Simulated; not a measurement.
# SiTe2: candidate structures, part 4 of 4

Which of 2 starting structures gives the lowest energy for SiTe2? Each is relaxed alike.

DFT PBE, scalar-relativistic, plane waves, PAW.

### 8 Relaxing cell and atoms (candidate B)

Input file input.yaml:

```yaml
crystal:
  lattice:
    - [1.9335587006, 1.1163406363, 6.1189879217]
    - [-1.9335587006, 1.1163406363, 6.1189879217]
    - [0.0, -2.2326812725, 6.1189879217]
  atoms:
    - { symbol: Si, position: [0.9991757739, 0.9991757739, 0.9991757739] }
    - { symbol: Te, position: [0.2376202073, 0.2376202073, 0.2376202073] }
    - { symbol: Te, position: [0.4299040188, 0.4299040188, 0.4299040188] }
basis:
  ecutwfc: 420
kpoints:
  mp_grid: { grid: [12, 12, 12] }
hamiltonian:
  xc: pbe
scf:
  occupations: { method: gaussian, width: 0.1 }
output:
  forces: true
  stress: true
  eigenvalues: true
relax:
  adjacent_minimum: "off"
  f_tol: 0.01
  max_steps: 80
  cell: { stress_tol: 0.05 }
```

Run with:

```console
dft run input.yaml --threads 1 --pin off --max-ram 2560MiB --backend cpu --events-out ev --progress --plain --runs-dir out
```

Standard output:

```text
Warning: RAYON_NUM_THREADS=1 ignored (pool sized by the plan → 1); use --threads N
basis.fft_grid_basis auto: the FFT boxes are laid along the combinations [[1, 0, -1], [0, 1, -1], [0, 0, 1]] of the cell's own vectors, 3.867, 3.867 and 6.514 Å long. The dense box has 27×27×45 points. Along the cell's own vectors, as sized, it would have 45×45×45, 2.78 times as many. Of the 6 symmetry operations that the crystal satisfies within crystal.symmetry.tolerance (time reversal apart; of a slab, those that keep its plane) the dense box along the cell's own vectors carries 6, and the one as laid loses 4 of those. basis.fft_grid_basis: typed keeps the cell's own vectors: state it where this run's energies or levels are differenced outside the engine with another run's, or held beside a run that keeps those vectors.
Engine: dft, aarch64-unknown-linux-gnu
Pseudopotentials: kind: paw
Pseudopotential: Si, paw, valence charge 4, recommended cutoff 420 eV (normal), Si.paw
Pseudopotential: Te, paw, valence charge 16, recommended cutoff 420 eV (normal), Te.paw
Functional definition: PBE
  parameter kappa = 0.804
  parameter beta = 0.06672455060314922
  exchange = pbe_x(kappa = kappa, mu = beta*pi^2/3)
  correlation = pbe_c(beta = beta)
Crystal: 3 atoms, lattice volume = 79.247 Å³
Basis set: ecut = 420 eV, 1545 PW (Γ), FFT grids on a1−a3, a2−a3, a3, exchange–correlation on 54×54×90 points (8 copies of the dense FFT grid, shifted against one another)
Bands: 22, of which v1, the nominal top of the filled ones, is band 18 counted from 1 (17 counted from 0)
Symmetry: 6 space group operations
Space group: R3m (ITA 160), of the structure as read, at distance tolerance 4.3e-5 Å
k-points: 189 of 1728 (time reversal used)
Non-local potential: Si, projectors of the file, l = 0: 2, l = 1: 2, l = 2: 2
Non-local potential: Te, projectors of the file, l = 0: 2, l = 1: 2, l = 2: 2, l = 3: 2
PAW form: soft (Blöchl's): semilocal exchange-correlation on the pseudo side does not see the compensation charge
PAW one-centre angular grid: Si, 110 points (default); XC on 64 Gauss nodes
PAW one-centre angular grid: Te, 590 points (default); XC on 64 Gauss nodes
Initial density: superposition of atomic densities (neutral atoms: chi_scale 0, normalization atom), corrected by the library's trained network
Initial wavefunctions: pseudopotential atomic-orbital guess
Functional: x = pbe(κ = 0.804, μ = 0.2195149727645171), c = pbe(β = 0.06672455060314922)
SCF iter   1: F=—  HF=-14594.936924 eV  |F-HF|=—  |Δ(HF+E_count)|=         —  Δρ=2.51e-3  dr2=4.16e-3  ethr=1.77e-3  ⟨swp⟩=6.5  Hψ=20534  notcnv=0
preconditioner: auto → Kerker (q_TF=auto, 2.392 Å⁻¹)  [metal: Δε(μ)=0.002 eV  Ē_g=7.950 eV  σ=0.100 eV  W_gap=0.01  n_scr=22 (ndim 8)  ℏωp=16.7 eV  f_vac=0.000  D(μ)=1.86/eV (n_scr^D=16)]
SCF iter   2: F=—  HF=-14594.936403 eV  |F-HF|=—  |Δ(HF+E_count)|=   5.21e-4  Δρ=1.52e-3  dr2=1.64e-3  ethr=1.16e-5  ⟨swp⟩=2.0  Hψ=9040  notcnv=0
SCF iter   3: F=—  HF=-14594.937090 eV  |F-HF|=—  |Δ(HF+E_count)|=   6.87e-4  Δρ=5.42e-4  dr2=3.79e-4  ethr=4.55e-6  ⟨swp⟩=3.0  Hψ=7855  notcnv=0
SCF iter   4: F=—  HF=-14594.937116 eV  |F-HF|=—  |Δ(HF+E_count)|=   2.59e-5  Δρ=2.28e-4  dr2=9.43e-5  ethr=1.05e-6  ⟨swp⟩=2.4  Hψ=7197  notcnv=0
SCF iter   5: F=—  HF=-14594.937107 eV  |F-HF|=—  |Δ(HF+E_count)|=   8.41e-6  Δρ=6.76e-5  dr2=9.24e-6  ethr=2.62e-7  ⟨swp⟩=2.0  Hψ=7544  notcnv=0
SCF iter   6: F=—  HF=-14594.937108 eV  |F-HF|=—  |Δ(HF+E_count)|=   1.16e-6  Δρ=2.88e-5  dr2=5.04e-7  ethr=2.57e-8  ⟨swp⟩=2.0  Hψ=5287  notcnv=0
SCF iter   7: F=-14594.937108 eV  HF=-14594.937108 eV  |F-HF|=3.89e-10  |Δ(HF+E_count)|=   1.24e-7  Δρ=6.18e-6  dr2=2.85e-8  ethr=2.78e-10  ⟨swp⟩=6.7  Hψ=20836  notcnv=0
SCF 1 converged in 7 iterations: F = -14594.937108 eV  dr2 = 2.85e-8
relax step   1: F+E_penalty+E_count = -14594.93710826 eV  Δ(F+E_penalty+E_count) = +0.000e0 eV  max|allowed force component| = 7.865e-2 eV/Å  Δτ_max = 0.0000 Å  P = +0.229 GPa  Ω = 79.247 Å³  (7 SCF iters, dr2 threshold 1.00e-7 eV, accepted)
Crystal: 3 atoms, lattice volume = 79.676 Å³
Basis set: ecut = 420 eV, 1563 PW (Γ), FFT grids on a1−a3, a2−a3, a3, exchange–correlation on 54×54×90 points (8 copies of the dense FFT grid, shifted against one another)
Initial density: handed on by an earlier stage of this run
Initial wavefunctions: those handed on with the density
iter 1 solved again at ethr=1.27e-6 eV; its pass at ethr=3.10e-3 eV (dr2=4.56e-4 eV) is discarded
SCF iter   1: F=—  HF=-14594.941051 eV  |F-HF|=—  |Δ(HF+E_count)|=         —  Δρ=5.75e-4  dr2=4.24e-4  ethr=1.27e-6  ⟨swp⟩=2.8  Hψ=26657  notcnv=0
preconditioner: auto → Kerker (q_TF=auto, 2.390 Å⁻¹)  [metal: Δε(μ)=0.004 eV  Ē_g=7.929 eV  σ=0.100 eV  W_gap=0.02  n_scr=22 (ndim 8)  ℏωp=16.6 eV  f_vac=0.000  D(μ)=1.90/eV (n_scr^D=16)]
SCF iter   2: F=—  HF=-14594.941021 eV  |F-HF|=—  |Δ(HF+E_count)|=   3.03e-5  Δρ=3.49e-4  dr2=1.65e-4  ethr=1.18e-6  ⟨swp⟩=1.0  Hψ=4158  notcnv=0
SCF iter   3: F=—  HF=-14594.941010 eV  |F-HF|=—  |Δ(HF+E_count)|=   1.15e-5  Δρ=5.48e-5  dr2=5.39e-6  ethr=4.58e-7  ⟨swp⟩=2.0  Hψ=5065  notcnv=0
SCF iter   4: F=—  HF=-14594.941010 eV  |F-HF|=—  |Δ(HF+E_count)|=   4.95e-7  Δρ=1.95e-5  dr2=7.26e-7  ethr=1.50e-8  ⟨swp⟩=2.0  Hψ=5582  notcnv=0
SCF iter   5: F=-14594.941010 eV  HF=-14594.941010 eV  |F-HF|=4.00e-8  |Δ(HF+E_count)|=   2.76e-8  Δρ=6.62e-6  dr2=1.07e-7  ethr=8.33e-10  ⟨swp⟩=6.9  Hψ=18802  notcnv=0
SCF 2 converged in 5 iterations: F = -14594.941010 eV  dr2 = 1.07e-7
relax step   2: F+E_penalty+E_count = -14594.94101003 eV  Δ(F+E_penalty+E_count) = -3.902e-3 eV  max|allowed force component| = 3.393e-2 eV/Å  Δτ_max = 0.0145 Å  P = +0.045 GPa  Ω = 79.676 Å³  energy of the carried Pulay correction = -7.083e-5 eV  (5 SCF iters, dr2 threshold 3.00e-7 eV, accepted)
Crystal: 3 atoms, lattice volume = 79.638 Å³
Basis set: ecut = 420 eV, 1575 PW (Γ), FFT grids on a1−a3, a2−a3, a3, exchange–correlation on 54×54×90 points (8 copies of the dense FFT grid, shifted against one another)
iter 1 solved again at ethr=2.82e-7 eV; its pass at ethr=3.10e-3 eV (dr2=1.01e-4 eV) is discarded
SCF iter   1: F=—  HF=-14594.941352 eV  |F-HF|=—  |Δ(HF+E_count)|=         —  Δρ=3.22e-4  dr2=7.63e-5  ethr=2.82e-7  ⟨swp⟩=3.1  Hψ=26281  notcnv=0
preconditioner: auto → Kerker (q_TF=auto, 2.390 Å⁻¹)  [metal: Δε(μ)=0.006 eV  Ē_g=7.928 eV  σ=0.100 eV  W_gap=0.03  n_scr=22 (ndim 8)  ℏωp=16.6 eV  f_vac=0.000  D(μ)=1.96/eV (n_scr^D=16)]
SCF iter   2: F=—  HF=-14594.941352 eV  |F-HF|=—  |Δ(HF+E_count)|=   3.63e-8  Δρ=2.01e-4  dr2=3.19e-5  ethr=2.12e-7  ⟨swp⟩=1.0  Hψ=4158  notcnv=0
SCF iter   3: F=—  HF=-14594.941356 eV  |F-HF|=—  |Δ(HF+E_count)|=   3.96e-6  Δρ=2.90e-5  dr2=1.29e-6  ethr=8.85e-8  ⟨swp⟩=2.0  Hψ=5064  notcnv=0
SCF iter   4: F=—  HF=-14594.941356 eV  |F-HF|=—  |Δ(HF+E_count)|=   3.90e-7  Δρ=1.22e-5  dr2=2.71e-7  ethr=3.59e-9  ⟨swp⟩=2.4  Hψ=6329  notcnv=0
SCF iter   5: F=-14594.941356 eV  HF=-14594.941356 eV  |F-HF|=1.50e-8  |Δ(HF+E_count)|=   5.89e-8  Δρ=3.85e-6  dr2=3.60e-8  ethr=2.00e-10  ⟨swp⟩=6.0  Hψ=17677  notcnv=0
SCF 3 converged in 5 iterations: F = -14594.941356 eV  dr2 = 3.60e-8
relax step   3: F+E_penalty+E_count = -14594.94135630 eV  Δ(F+E_penalty+E_count) = -3.463e-4 eV  max|allowed force component| = 2.759e-2 eV/Å  Δτ_max = 0.0124 Å  P = +0.055 GPa  Ω = 79.638 Å³  energy of the carried Pulay correction = -6.451e-5 eV  (5 SCF iters, dr2 threshold 7.20e-8 eV, accepted)
Crystal: 3 atoms, lattice volume = 79.772 Å³
iter 1 solved again at ethr=1.01e-7 eV; its pass at ethr=3.10e-3 eV (dr2=3.64e-5 eV) is discarded
SCF iter   1: F=—  HF=-14594.941458 eV  |F-HF|=—  |Δ(HF+E_count)|=         —  Δρ=1.26e-4  dr2=3.80e-5  ethr=1.01e-7  ⟨swp⟩=2.4  Hψ=22880  notcnv=0
preconditioner: auto → Kerker (q_TF=auto, 2.389 Å⁻¹)  [metal: Δε(μ)=0.000 eV  Ē_g=7.923 eV  σ=0.100 eV  W_gap=0.00  n_scr=22 (ndim 8)  ℏωp=16.6 eV  f_vac=0.000  D(μ)=1.94/eV (n_scr^D=16)]
SCF iter   2: F=—  HF=-14594.941452 eV  |F-HF|=—  |Δ(HF+E_count)|=   5.91e-6  Δρ=7.61e-5  dr2=1.49e-5  ethr=1.01e-7  ⟨swp⟩=1.0  Hψ=4158  notcnv=0
SCF iter   3: F=—  HF=-14594.941450 eV  |F-HF|=—  |Δ(HF+E_count)|=   2.19e-6  Δρ=1.80e-5  dr2=6.58e-7  ethr=4.13e-8  ⟨swp⟩=2.0  Hψ=5073  notcnv=0
SCF iter   4: F=—  HF=-14594.941450 eV  |F-HF|=—  |Δ(HF+E_count)|=   2.77e-9  Δρ=6.74e-6  dr2=9.42e-8  ethr=1.83e-9  ⟨swp⟩=2.4  Hψ=5450  notcnv=0
SCF iter   5: F=-14594.941450 eV  HF=-14594.941450 eV  |F-HF|=1.46e-10  |Δ(HF+E_count)|=   9.49e-9  Δρ=2.30e-6  dr2=1.00e-8  ethr=1.32e-10  ⟨swp⟩=5.7  Hψ=16311  notcnv=0
SCF 4 converged in 5 iterations: F = -14594.941450 eV  dr2 = 1.00e-8
relax step   4: F+E_penalty+E_count = -14594.94145029 eV  Δ(F+E_penalty+E_count) = -9.399e-5 eV  max|allowed force component| = 7.460e-3 eV/Å  Δτ_max = 0.0043 Å  P = +0.021 GPa  Ω = 79.772 Å³  energy of the carried Pulay correction = -8.674e-5 eV  (5 SCF iters, dr2 threshold 4.76e-8 eV, accepted)
Initial wavefunctions: pseudopotential atomic-orbital guess (no wavefunctions were taken with the density)
iter 1 solved again at ethr=5.16e-7 eV; its pass at ethr=3.10e-3 eV (dr2=1.86e-4 eV) is discarded
SCF iter   1: F=—  HF=-14594.941295 eV  |F-HF|=—  |Δ(HF+E_count)|=         —  Δρ=1.49e-4  dr2=3.98e-7  ethr=5.16e-7  ⟨swp⟩=3.0  Hψ=31062  notcnv=0
preconditioner: auto → Kerker (q_TF=auto, 2.389 Å⁻¹)  [metal: Δε(μ)=0.001 eV  Ē_g=7.922 eV  σ=0.100 eV  W_gap=0.01  n_scr=22 (ndim 8)  ℏωp=16.6 eV  f_vac=0.000  D(μ)=1.94/eV (n_scr^D=16)]
SCF iter   2: F=—  HF=-14594.941468 eV  |F-HF|=—  |Δ(HF+E_count)|=   1.73e-4  Δρ=7.57e-5  dr2=1.04e-7  ethr=1.11e-9  ⟨swp⟩=2.1  Hψ=7573  notcnv=0
SCF iter   3: F=—  HF=-14594.941528 eV  |F-HF|=—  |Δ(HF+E_count)|=   6.02e-5  Δρ=1.66e-6  dr2=1.95e-9  ethr=2.89e-10  ⟨swp⟩=2.0  Hψ=5327  notcnv=0
SCF iter   4: F=—  HF=-14594.941528 eV  |F-HF|=—  |Δ(HF+E_count)|=   1.77e-8  Δρ=6.12e-7  dr2=8.38e-10  ethr=5.42e-12  ⟨swp⟩=2.2  Hψ=6178  notcnv=0
SCF iter   5: F=-14594.941528 eV  HF=-14594.941528 eV  |F-HF|=1.46e-11  |Δ(HF+E_count)|=  7.97e-10  Δρ=1.83e-7  dr2=2.87e-11  ethr=1.00e-12  ⟨swp⟩=6.1  Hψ=25334  notcnv=0
SCF 5 converged in 5 iterations: F = -14594.941528 eV  dr2 = 2.87e-11
relax step   5: F+E_penalty+E_count = -14594.94152788 eV  Δ(F+E_penalty+E_count) = -7.759e-5 eV  max|allowed force component| = 7.469e-3 eV/Å  Δτ_max = 0.0000 Å  P = +0.021 GPa  Ω = 79.772 Å³  stress off target by 4.13e-2 GPa  SCF on the basis re-selected at this cell (its energy is not comparable with the rows above)  (5 SCF iters)
basis re-selected at this cell: Δ(F+E_penalty+E_count) = -7.759e-5 eV, ΔP = -0.000 GPa vs the last step (what re-selecting the basis moved, of the pressure what is left beyond the Pulay correction that the steps carried, after the strain that the cell walked since its last selection, with what the two solves' SCF thresholds leave and, on support functions, any second-order correction that the steps lacked; it is no measure of the basis error at this ecutwfc). This SCF's stress stands 4.13e-2 GPa from its target on what of the cell is left free (relax.cell.stress_tol is 5.00e-2 GPa) and its largest allowed force component is 7.47e-3 eV/Å (relax.f_tol is 1.00e-2 eV/Å): within both
SCF converged after 5 iterations
Free energy (F): -14594.941528 eV
Harris-Foulkes:  -14594.941528 eV  (|F-HF|=1.46e-11)
Internal energy: -14594.931805 eV  (E = F + TS)
E sigma→0 (E₀):  -14594.936666 eV
Entropy (-TS):   -0.009723 eV (-3.241 meV/atom)
Fermi energy:    9.594884 eV
--- Per-component energies (eV) ---
  E_band       = -485.278696
  E_kinetic    = 398.923784
  E_local      = -2508.244935  (includes V_loc(G=0)·N_el)
  E_nonlocal   = -595.318951
  E_hartree    = 1617.321573
  E_xc         = -303.173949
  E_vxc        = -254.180087  (∫ρ·V_xc dr)
  E_paw        = -9836.280329  (= ΣΔE_a)
  E_vpaw       = -761.101217  (= ΣTr[D̂ρ^β])
  E_aug_tail   = -0.000340  (compensation charges beyond the density's cutoff)
  E_ewald      = -3368.158659
  E_smearing   = -0.009723  (= −TS)
  E_closure    = -0.000000  (closes the sum)
  Σ components = -14594.941528   (vs F -14594.941528, Δ=0.00e0)
--- Forces (eV/Å), atoms counted from 1 ---
  atom   1  Si     0.00000000     0.00000000     0.00418577
  atom   2  Te     0.00000000    -0.00000000    -0.00746900
  atom   3  Te    -0.00000000     0.00000000     0.00328339
  max |Σ_I F_I| component: 1.55e-7 eV/Å
--- Stress (GPa, compression-positive) ---
        0.010846       0.000000       0.000000
        0.000000       0.010846       0.000000
        0.000000       0.000000       0.041274
  P = ⅓ Tr σ = 0.0210 GPa (0.210 kbar)
--- Band table (eV; the first three rows and the last of 189) ---
  k-point 0: bands = ["-27.5985", "-27.5785", "-27.5785", "-27.5353", "-27.5353", "-27.5305", "-27.5081", "-27.5081", "-27.4656", "-27.4656", "-3.9900", "-1.3869", "1.7675", "8.5498", "8.5498", "9.0208", "9.2285", "9.2285", "9.3521", "11.8759", "11.8759", "14.0182"]
  k-point 1: bands = ["-27.5983", "-27.5786", "-27.5785", "-27.5354", "-27.5349", "-27.5301", "-27.5083", "-27.5081", "-27.4656", "-27.4652", "-3.9148", "-1.3504", "1.8487", "7.3695", "8.2899", "8.3832", "9.1178", "9.7923", "10.2434", "11.7841", "12.0910", "13.7486"]
  k-point 2: bands = ["-27.5979", "-27.5791", "-27.5787", "-27.5356", "-27.5338", "-27.5291", "-27.5087", "-27.5082", "-27.4656", "-27.4642", "-3.6936", "-1.2461", "2.0648", "6.0038", "7.2644", "8.0261", "8.8137", "10.0120", "10.5937", "11.9735", "12.6106", "13.2430"]
  k-point 188: bands = ["-27.5990", "-27.5790", "-27.5790", "-27.5353", "-27.5353", "-27.5300", "-27.5075", "-27.5075", "-27.4656", "-27.4656", "-3.1817", "-2.9844", "4.2100", "6.0707", "8.0943", "8.0943", "10.1283", "10.1283", "10.7916", "11.5250", "11.5250", "12.7095"]
--- Relaxed structure (4 steps of the walk, 4 accepted, 1 SCFs on fresh bases) ---
  F+E_penalty+E_count = -14594.94152788 eV   max|allowed force component| = 7.469e-3 eV/Å   (the final SCF, on the basis selected at the relaxed cell)
  cell:  # Å, volume = 79.7724 Å³
    - [1.9528368541380534, 1.1274708834364735, 6.038515813382188]
    - [-1.9528368541380534, 1.1274708834364735, 6.038515813382188]
    - [-7.203121220247454e-19, -2.2549417668236056, 6.038515813391401]
  atoms:
    - { symbol: Si, position: [0.9986253733600609, 0.9986253733600609, 0.9986253733600607] }
    - { symbol: Te, position: [0.2369075943517833, 0.2369075943517833, 0.23690759435178324] }
    - { symbol: Te, position: [0.43116703228815606, 0.43116703228815606, 0.43116703228815595] }
```

Wall time 3.1 min (1 thread of Arm Neoverse V1, shared host); peak memory 0.6 GiB.

Step by step:

```
step  E - E(step 1) (eV/cell)  largest force component (eV/Å)  pressure (GPa)  volume (Å³)
   1                   0.0000                          0.0787            0.23        79.25
   2                  -0.0039                          0.0339            0.04        79.68
   3                  -0.0042                          0.0276            0.05        79.64
   4                  -0.0043                          0.0075            0.02        79.77
   5                  -0.0044                          0.0075            0.02        79.77
```

Step 1 is the start. Step 5 repeats the geometry before it on a plane-wave basis chosen anew for that cell, so its energy need not be comparable with the rows above.

Lengths and angles in the start's conventional setting:

|  | before | after | change |
| --- | --- | --- | --- |
| a (Å) | 3.867 | 3.906 | +1.0 % |
| b (Å) | 3.867 | 3.906 | +1.0 % |
| c (Å) | 18.357 | 18.116 | -1.3 % |
| volume (Å³/atom) | 26.42 | 26.59 | +0.7 % |
| shortest distance (Å) | 2.832 | 2.837 | +0.2 % |
| space group (0.01 Å) | R3m | R3m | same |

Forces and stress were held to the start's 6 operations: a distortion of lower symmetry was not tested.

### 9 Changing settings: xc pbesol, occupations.method cold, occupations.width 0.005, preconditioner ldos

Input file input.yaml:

```yaml
crystal:
  lattice:
    - [1.9528368541, 1.1274708834, 6.0385158134]
    - [-1.9528368541, 1.1274708834, 6.0385158134]
    - [0.0, -2.2549417668, 6.0385158134]
  atoms:
    - { symbol: Si, position: [0.9986253734, 0.9986253734, 0.9986253734] }
    - { symbol: Te, position: [0.2369075944, 0.2369075944, 0.2369075944] }
    - { symbol: Te, position: [0.4311670323, 0.4311670323, 0.4311670323] }
basis:
  ecutwfc: 420
kpoints:
  mp_grid: { grid: [12, 12, 12] }
hamiltonian:
  xc: pbesol
scf:
  occupations: { method: cold, width: 0.005 }
  mixing: { preconditioner: ldos }
output:
  forces: true
  eigenvalues: true
  stress: true
```

Run with:

```console
dft run input.yaml --threads 1 --pin off --max-ram 2560MiB --backend cpu --events-out ev --progress --plain --runs-dir out
```

Standard output, shortened:

```text
Warning: RAYON_NUM_THREADS=1 ignored (pool sized by the plan → 1); use --threads N
[...]
Pseudopotentials: kind: paw
Pseudopotential: Si, paw, valence charge 4, recommended cutoff 420 eV (normal), Si.paw
Pseudopotential: Te, paw, valence charge 16, recommended cutoff 420 eV (normal), Te.paw
Functional definition: PBEsol
[...]
Crystal: 3 atoms, lattice volume = 79.772 Å³
[...]
Fermi energy:    9.477722 eV
[...]
--- Forces (eV/Å), atoms counted from 1 ---
  atom   1  Si     0.00000000     0.00000000    -0.00059611
  atom   2  Te     0.00000000    -0.00000000     0.00098774
  atom   3  Te     0.00000000     0.00000000    -0.00043292
[...]
--- Stress (GPa, compression-positive) ---
       -2.520044       0.000000       0.000000
        0.000000      -2.520044       0.000000
        0.000000       0.000000      -2.726821
  P = ⅓ Tr σ = -2.5890 GPa (-25.890 kbar)
--- Band table (eV; the first three rows and the last of 189) ---
[... band rows left out ...]
[...]
```

Run time: 38 s. Hardware: 1 thread of Arm Neoverse V1, shared host; peak memory 0.56 GiB.

| run | ending | energy change | pressure (GPa) | gap (eV) | force (eV/Å) | cycles | time |
| --- | --- | --- | --- | --- | --- | --- | --- |
| step 8 | converged | - | 0.0 | 0.00 | 0.01 | - | 3.1 min |
| variant | converged | not comparable | -2.6 | 0.00 | 0.00 | 9 | 38 s |

Total energies don't compare across a change of functional; the pressure goes from 0.0 to -2.6 GPa. The smearing changed too.

### 10 What came out

This closing draws on all 4 parts.

Formation energies count from the elements, computed with the same settings in runs not shown here.

```
candidate                               start  space group at the end  atoms  volume (Å³/atom)  energy above the lowest (meV/atom)  gap on the mesh (eV)  formation energy (eV/atom)
        A     rutile type (P4_2/mnm, No. 136)                P4_2/mnm      6             28.50                                 0.0                  0.00                      +0.249
        B  3R molybdenite type (R3m, No. 160)                     R3m      3             26.59                                13.8                  0.00                      +0.263
```

The lowest is A, in P4_2/mnm; B follows 14 meV/atom higher. The ranking holds among these candidates alone. The lowest formation energy here, +0.25 eV/atom, is positive, so the elements lie lower than the structures tried; another structure of the compound can lie lower. The runs treat Te without spin-orbit coupling.
